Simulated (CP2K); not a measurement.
# H2 (hydrogen) at PBE/aug-cc-pVTZ

Aim: the vertical electron affinity of H2 (hydrogen) at PBE/aug-cc-pVTZ, from 2 runs. 

The calculation is run with CP2K 2026.2.

1 further run of the same task is left out (set aside as unsound or not needed).

## Step 1: Starting point

H2: 2 atoms, total charge 0, spin state singlet. SMILES: `[H][H]`. The coordinates come from a PBE0-D4/def2-TZVP relaxation.

Bond lengths: H1–H2 0.746 Å.

## Step 2: A single-point energy at PBE/aug-cc-pVTZ

gas.inp reads:

```
&GLOBAL
   PROJECT gas
   RUN_TYPE ENERGY
   PRINT_LEVEL MEDIUM
&END GLOBAL

&FORCE_EVAL
   METHOD Quickstep
   &DFT
      BASIS_SET_FILE_NAME ./aug_cc_pvtz.basis
      POTENTIAL_FILE_NAME POTENTIAL
      &QS
         METHOD GAPW
         EPS_DEFAULT 1.0E-10
      &END QS
      &MGRID
         CUTOFF 280
         REL_CUTOFF 50
         NGRIDS 4
      &END MGRID
      # cluster boundary conditions
      &POISSON
         PERIODIC NONE
         POISSON_SOLVER WAVELET
      &END POISSON
      &SCF
         SCF_GUESS ATOMIC
         EPS_SCF 1.0E-07
         MAX_SCF 150
         ADDED_MOS 10
         &DIAGONALIZATION
            ALGORITHM STANDARD
         &END DIAGONALIZATION
         &MIXING
            METHOD PULAY_MIXING
            ALPHA 0.4
            NBUFFER 4
         &END MIXING
      &END SCF
      &XC
         &XC_FUNCTIONAL
            &GGA_X_PBE
            &END GGA_X_PBE
            &GGA_C_PBE
            &END GGA_C_PBE
         &END XC_FUNCTIONAL
      &END XC
      # extra output
      &PRINT
         &MOMENTS
            PERIODIC F
            REFERENCE COM
            MAX_MOMENT 1
         &END MOMENTS
         &MO ON
            ENERGIES T
            OCCUPATION_NUMBERS T
            NDIGITS 6
            &EACH
               QS_SCF 0
            &END EACH
            ADD_LAST NUMERIC
         &END MO
         &LOWDIN ON
         &END LOWDIN
         &HIRSHFELD OFF
         &END HIRSHFELD
      &END PRINT
   &END DFT
   # atoms, cell and kinds
   &SUBSYS
      &CELL
         ABC 12.2 12.2 12.2
         PERIODIC NONE
      &END CELL
      &COORD
         H      0.319300    -0.099200     0.165500
         H     -0.319300     0.099200    -0.165500
      &END COORD
      &TOPOLOGY
         &CENTER_COORDINATES
         &END CENTER_COORDINATES
      &END TOPOLOGY
      &KIND H
         BASIS_SET aug-cc-pVTZ
         POTENTIAL ALL
         LEBEDEV_GRID 194
         RADIAL_GRID 100
      &END KIND
   &END SUBSYS
&END FORCE_EVAL
```

Run with:

```
$ OMP_NUM_THREADS=1 cp2k.psmp -i gas.inp > gas.out 2>&1
```

What it wrote (excerpt; [...] marks lines left out):

```text
CP2K| version string:                                       CP2K version 2026.2
[...]
 GLOBAL| Method name                                                        CP2K
[...]
 GLOBAL| Run type                                                         ENERGY
[...]
 DFT| Spin restricted Kohn-Sham (RKS) calculation                            RKS
 DFT| Multiplicity                                                             1
[...]
 DFT| Charge                                                                   0
[...]
 FUNCTIONAL| GGA_X_PBE:
[...]
 FUNCTIONAL| GGA_C_PBE:
[...]
 QS| Method:                                                                GAPW
[...]
 QS| Density cutoff [a.u.]:                                                140.0
[...]
 QS| Relative density cutoff [a.u.]:                                        25.0
[...]
                             - Atoms:                                          2
[...]
                             - Spherical basis functions:                     46
[...]
 Number of electrons:                                                          2
[...]
     1 NoMix/Diag. 0.40E+00    3.4     1.63066665        -0.9628431922 -9.63E-01
[...]
    17 Pulay/Diag. 0.40E+00    2.3     0.00000004        -1.1661549152 -8.83E-08
  *** SCF run converged in    17 steps ***
[...]
  Overlap energy of the core charge distribution:               0.00000043911867
  Self energy of the core charge distribution:                 -2.82094791773878
  Core Hamiltonian energy:                                      0.97747500484537
  Hartree energy:                                               1.09118040065249
  Exchange-correlation energy:                                 -0.68548813143442
[...]
                     Mulliken Population Analysis
 #  Atom  Element  Kind  Atomic population                           Net charge
       1     H        1          1.000000                             -0.000000
       2     H        1          1.000000                              0.000000
 # Total charge                              2.000000                 -0.000000
[...]
  Dipole moment [Debye]
    X= -0.5239171E-08 Y=  0.1573356E-08 Z= -0.2683276E-08  Total=      0.0000000
 ENERGY| Total FORCE_EVAL ( QS ) energy [hartree]             -1.166154915181993
[...]
```

It took 46 s on 1 thread of Intel Xeon Platinum 8375C at 2.90GHz (Ice Lake), shared host; peak memory 1.2 GiB.

## Step 3: The doublet anion at the same level

molecule.inp reads:

```
&GLOBAL
    PROJECT molecule
    RUN_TYPE ENERGY
    PRINT_LEVEL MEDIUM
&END GLOBAL
&FORCE_EVAL
    METHOD Quickstep
    &DFT
        BASIS_SET_FILE_NAME ./aug_cc_pvtz.basis
        POTENTIAL_FILE_NAME POTENTIAL
        CHARGE -1
        MULTIPLICITY 2
        SPIN_POLARIZED T
        &QS
            METHOD GAPW
            EPS_DEFAULT 1.0E-10
        &END QS
        &MGRID
            CUTOFF 280
            REL_CUTOFF 50
            NGRIDS 4
        &END MGRID
        &POISSON
            PERIODIC NONE
            POISSON_SOLVER WAVELET
        &END POISSON
        &SCF
            SCF_GUESS ATOMIC
            EPS_SCF 1.0E-06
            MAX_SCF 30
            &OT
                MINIMIZER DIIS
                PRECONDITIONER FULL_ALL
            &END OT
            &OUTER_SCF
                EPS_SCF 1.0E-06
                MAX_SCF 10
            &END OUTER_SCF
        &END SCF
        &XC
            &XC_FUNCTIONAL
                &GGA_X_PBE
                &END GGA_X_PBE
                &GGA_C_PBE
                &END GGA_C_PBE
            &END XC_FUNCTIONAL
        &END XC
        &PRINT
            &MOMENTS
                PERIODIC F
                REFERENCE COM
                MAX_MOMENT 1
            &END MOMENTS
            &MO_CUBES
                NLUMO 1
                NHOMO -1
                WRITE_CUBE F
            &END MO_CUBES
            &LOWDIN ON
            &END LOWDIN
            &HIRSHFELD OFF
            &END HIRSHFELD
        &END PRINT
    &END DFT
    &SUBSYS
        &CELL
            ABC 12.2 12.2 12.2
            PERIODIC NONE
        &END CELL
        &COORD
            UNIT bohr
            H      0.6033896    -0.1874608     0.3127497
            H     -0.6033896     0.1874608    -0.3127497
        &END COORD
        &TOPOLOGY
            &CENTER_COORDINATES
            &END CENTER_COORDINATES
        &END TOPOLOGY
        &KIND H
            BASIS_SET aug-cc-pVTZ
            POTENTIAL ALL
            LEBEDEV_GRID 194
            RADIAL_GRID 100
        &END KIND
    &END SUBSYS
&END FORCE_EVAL
```

Run with:

```
$ OMP_NUM_THREADS=1 cp2k.psmp molecule.inp > molecule.out
```

What it wrote (excerpt; [...] marks lines left out):

```text
CP2K| version string:                                       CP2K version 2026.2
[...]
 GLOBAL| Method name                                                        CP2K
[...]
 GLOBAL| Run type                                                         ENERGY
[...]
 DFT| Spin unrestricted (spin-polarized) Kohn-Sham calculation               UKS
 DFT| Multiplicity                                                             2
[...]
 DFT| Charge                                                                  -1
[...]
 FUNCTIONAL| GGA_X_PBE:
[...]
 FUNCTIONAL| GGA_C_PBE:
[...]
 QS| Method:                                                                GAPW
[...]
 QS| Density cutoff [a.u.]:                                                140.0
[...]
 QS| Relative density cutoff [a.u.]:                                        25.0
[...]
                             - Atoms:                                          2
[...]
                             - Spherical basis functions:                     46
[...]
 Number of electrons:                                                          2
[...]
     1 OT DIIS     0.15E+00    4.7     0.10279129        -0.7781977096 -7.78E-01
[...]
    22 OT DIIS     0.15E+00    4.4     0.00000089        -1.1293125330 -4.26E-11
  *** SCF run converged in    22 steps ***
[...]
  Overlap energy of the core charge distribution:               0.00000043911798
  Self energy of the core charge distribution:                 -2.82094791773878
  Core Hamiltonian energy:                                      1.03130630818709
  Hartree energy:                                               1.15967846979594
  Exchange-correlation energy:                                 -0.77111979544011
[...]
                     Mulliken Population Analysis
 #  Atom  Element  Kind  Atomic population (alpha,beta) Net charge  Spin moment
       1     H        1         1.003406     0.499919    -0.503325     0.503488
       2     H        1         0.996594     0.500081    -0.496675     0.496512
 # Total charge and spin        2.000000     1.000000    -1.000000     1.000000
[...]
  Dipole moment [Debye]
    X= -0.1109336E-01 Y=  0.3275359E-02 Z= -0.5660053E-02  Total=      0.0128774
[...]
 HOMO - LUMO gap [eV] :    9.678744
 ENERGY| Total FORCE_EVAL ( QS ) energy [hartree]             -1.129312533043574
[...]
```

Wall time 1.7 min (1 thread of Intel Xeon Platinum 8375C at 2.90GHz (Ice Lake), shared host); peak memory 1.1 GiB.

## Step 4: Outcome

Level: PBE/aug-cc-pVTZ.

| quantity | value |
| --- | --- |
| singlet H2: total energy | -1.16615 Eh |
| singlet H2: dipole moment | 0.00 D |
| singlet H2: HOMO energy | -10.35 eV |
| singlet H2: LUMO energy | 0.27 eV |
| singlet H2: HOMO–LUMO gap | 10.62 eV |
| doublet anion: total energy | -1.12931 Eh |
| doublet anion: HOMO energy (highest over α and β) | 2.28 eV |
| doublet anion: LUMO energy (lowest over α and β) | 2.67 eV |
| doublet anion: ⟨S²⟩ | 0.750 |
| vertical electron affinity (to the doublet anion) | -1.003 eV |

The anion lies 1.00 eV (23 kcal/mol) above the neutral: the electron isn't bound at this level, and such a value depends on the basis. The HOMO (doublet anion) lies at positive energy, 2.28 eV, as semi-local functionals often give for anions; only total energies tell whether the electron is bound.
